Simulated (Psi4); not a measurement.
**HF-D4/jun-cc-pVTZ (density fitting) run of GeNH3 (SMILES [NH2][GeH])**

Aim: the energy difference between two shapes of GeNH3 at HF-D4/jun-cc-pVTZ (density fitting), from 2 runs. The job is set up through a Python script.

Program for the calculation: Psi4 1.11.

1 further run of the same task is left out (set aside as unsound or not needed).

**1. Starting point**

The species is GeNH3 (5 atoms), meant as a singlet with charge 0. As SMILES, `[NH2][GeH]`. The coordinates come from a PBE0-D4/def2-TZVP relaxation. This is one conformer, not always the lowest.

Bond lengths: N1–Ge2 1.816 Å, N1–H3 1.008 Å, N1–H4 1.007 Å, Ge2–H5 1.602 Å. Angles: N1–Ge2–H5 92.6°, Ge2–N1–H3 121.9°, Ge2–N1–H4 125.6°, H3–N1–H4 112.5°.

**2. A single-point energy at HF-D4/jun-cc-pVTZ (density fitting)**

The input, calc.py:

```python
import psi4

psi4.set_memory(1600000000)
psi4.set_num_threads(1)
psi4.set_output_file('output.dat', False)

molecule = psi4.geometry("""
0 1
N
Ge 1 1.81556
H 1 1.0075 2 121.87779
H 1 1.00715 3 112.4737 2 -179.99527
H 2 1.601587 1 92.63576 4 -0.0344
""")

psi4.set_options({
    'basis': 'jun-cc-pVTZ',
    'scf_type': 'df',
})

result = psi4.energy("hf-d4")
print('E =', round(result, 9))
for k, v in sorted(psi4.core.scalar_variables().items()):
    print(f'{k:45s} {v:18.10f}')
```

Command:

```
python calc.py
```

output.dat:

```text
[...]
  Running in c1 symmetry.
[...]
  Nuclear repulsion =   98.834781575710707
[...]
  Multiplicity = 1
[...]
  Nalpha       = 21
  Nbeta        = 21
[...]
    Number of basis functions: 133
[...]
   @DF-RHF iter   1: -2130.61020264287254   -3.54978e+00   1.47851e-02 DIIS/ADIIS
[...]
   @DF-RHF iter   9: -2131.62620110626403   -1.57411e-07   4.14972e-07 DIIS
[...]
    Orbital Energies [Eh]
    ---------------------
    Doubly Occupied:
       1A   -405.221829     2A    -52.127477     3A    -46.215058
       4A    -46.213446     5A    -46.212786     6A    -15.554172
       7A     -7.171679     8A     -5.148449     9A     -5.143444
      10A     -5.140258    11A     -1.625311    12A     -1.622501
      13A     -1.618151    14A     -1.616967    15A     -1.610965
      16A     -1.129350    17A     -0.684138    18A     -0.662309
      19A     -0.485443    20A     -0.415941    21A     -0.331325
[...]
  @DF-RHF Final Energy: -2131.62620110626403
   => Energetics <=
    Nuclear Repulsion Energy =             98.8347815757107071
    One-Electron Energy =               -3169.0014846097842565
    Two-Electron Energy =                 938.5497976774313429
    Total Energy =                      -2131.6262011062640340
[...]
 Multipole Moments:
 ------------------------------------------------------------------------------------
     Multipole            Electronic (a.u.)      Nuclear  (a.u.)        Total (a.u.)
 ------------------------------------------------------------------------------------
 L = 1.  Multiply by 2.5417464519 to convert [e a0] to [Debye]
 Dipole X            :          0.0008729           -0.0007410            0.0001319
 Dipole Y            :          1.5836844           -1.5787282            0.0049563
 Dipole Z            :          6.0519555           -6.5540879           -0.5021324
 Magnitude           :                                                    0.5021569
[...]
```

The script printed:

```text
E = -2131.626201106
CURRENT ENERGY                                  -2131.6262011063
CURRENT REFERENCE ENERGY                        -2131.6262011063
DD SOLVATION ENERGY                                 0.0000000000
DISPERSION CORRECTION ENERGY                       -0.0092957496
HF KINETIC ENERGY                                2131.5404638031
HF POTENTIAL ENERGY                             -4263.1666649093
HF TOTAL ENERGY                                 -2131.6169053566
HF VIRIAL RATIO                                     2.0000402232
HF-D4(BJ,EEQ)ATM DISPERSION CORRECTION ENERGY      -0.0092957496
NUCLEAR REPULSION ENERGY                           98.8347815757
ONE-ELECTRON ENERGY                             -3169.0014846098
PCM POLARIZATION ENERGY                             0.0000000000
PE ENERGY                                           0.0000000000
SCF ITERATION ENERGY                            -2131.6262011063
SCF ITERATIONS                                      9.0000000000
SCF TOTAL ENERGY                                -2131.6262011063
TWO-ELECTRON ENERGY                               938.5497976774
```

It took 3.9 s on 1 thread of AMD EPYC 9B45 (Zen 5), shared host; peak memory 0.66 GiB.

**3. The distorted shape**

The input, run.py:

```python
import psi4

psi4.set_memory('1600 MB')
psi4.set_num_threads(1)
psi4.set_output_file('output.dat', False)

mol = psi4.geometry("""
N     -0.066504    -0.558943     0.098448
Ge     0.988516     0.887436     0.229032
H      0.197676    -1.500503     0.442041
H     -1.012284    -0.621542    -0.344938
H     -0.058643     1.771305    -0.497875
""")

psi4.set_options(dict(basis='jun-cc-pVTZ', scf_type='df'))

energy_value, wavefunction = psi4.energy("hf-d4", molecule=mol, return_wfn=True)
print(f'total energy {energy_value:.8f} hartree = {energy_value * 27.211386:.5f} eV')
for k, v in sorted(psi4.core.scalar_variables().items()):
    print(f'{k:45s} {v:18.10f}')
```

Command:

```
python run.py
```

output.dat:

```text
[...]
  Running in c1 symmetry.
[...]
  Nuclear repulsion =   99.573331801390324
[...]
  Multiplicity = 1
[...]
  Nalpha       = 21
  Nbeta        = 21
[...]
    Number of basis functions: 133
[...]
   @DF-RHF iter   1: -2130.58908290709769   -3.49740e+00   1.48976e-02 DIIS/ADIIS
[...]
   @DF-RHF iter   9: -2131.62186528802340   -1.64932e-07   4.32458e-07 DIIS
[...]
    Orbital Energies [Eh]
    ---------------------
    Doubly Occupied:
       1A   -405.216792     2A    -52.122952     3A    -46.210546
       4A    -46.208883     5A    -46.208211     6A    -15.560797
       7A     -7.167726     8A     -5.144524     9A     -5.139722
      10A     -5.136407    11A     -1.621762    12A     -1.618772
      13A     -1.614157    14A     -1.613653    15A     -1.607046
      16A     -1.120385    17A     -0.689594    18A     -0.641654
      19A     -0.490347    20A     -0.416908    21A     -0.329936
[...]
  @DF-RHF Final Energy: -2131.62186528802340
   => Energetics <=
    Nuclear Repulsion Energy =             99.5733318013903244
    One-Electron Energy =               -3170.6102959128957082
    Two-Electron Energy =                 939.4244359809200660
    Total Energy =                      -2131.6218652880234004
[...]
 Multipole Moments:
 ------------------------------------------------------------------------------------
     Multipole            Electronic (a.u.)      Nuclear  (a.u.)        Total (a.u.)
 ------------------------------------------------------------------------------------
 L = 1.  Multiply by 2.5417464519 to convert [e a0] to [Debye]
 Dipole X            :          4.5901028           -4.9413071           -0.3512043
 Dipole Y            :          4.0869152           -4.5015501           -0.4146349
 Dipole Z            :          1.1520741           -1.2305886           -0.0785145
 Magnitude           :                                                    0.5490274
[...]
```

The script printed:

```text
total energy -2131.62186529 hartree = -58004.38538 eV
CURRENT ENERGY                                  -2131.6218652880
CURRENT REFERENCE ENERGY                        -2131.6218652880
DD SOLVATION ENERGY                                 0.0000000000
DISPERSION CORRECTION ENERGY                       -0.0093371574
HF KINETIC ENERGY                                2131.5160610554
HF POTENTIAL ENERGY                             -4263.1379263434
HF TOTAL ENERGY                                 -2131.6125281306
HF VIRIAL RATIO                                     2.0000496380
HF-D4(BJ,EEQ)ATM DISPERSION CORRECTION ENERGY      -0.0093371574
NUCLEAR REPULSION ENERGY                           99.5733318014
ONE-ELECTRON ENERGY                             -3170.6102959129
PCM POLARIZATION ENERGY                             0.0000000000
PE ENERGY                                           0.0000000000
SCF ITERATION ENERGY                            -2131.6218652880
SCF ITERATIONS                                      9.0000000000
SCF TOTAL ENERGY                                -2131.6218652880
TWO-ELECTRON ENERGY                               939.4244359809
```

It took 3.9 s on 1 thread of AMD EPYC 9B45 (Zen 5), shared host; peak memory 0.66 GiB.

**4. Outcome**

Level: HF-D4/jun-cc-pVTZ (density fitting).

| quantity | value |
| --- | --- |
| first shape: total energy | -2131.62620 Eh |
| first shape: dipole moment | 1.28 D |
| first shape: HOMO energy | -9.02 eV |
| first shape: LUMO energy | 0.77 eV |
| first shape: HOMO–LUMO gap | 9.78 eV |
| first shape: dispersion energy | -24.41 kJ/mol |
| distorted shape: total energy | -2131.62187 Eh |
| distorted shape: dipole moment | 1.40 D |
| distorted shape: HOMO energy | -8.98 eV |
| distorted shape: LUMO energy | 0.81 eV |
| distorted shape: HOMO–LUMO gap | 9.79 eV |
| distorted shape: dispersion energy | -24.51 kJ/mol |
| energy change with the atoms displaced | 0.118 eV |

With the atoms displaced the energy rises by 0.12 eV (2.7 kcal/mol). The first shape isn't relaxed at this level, so the change isn't measured from a minimum.
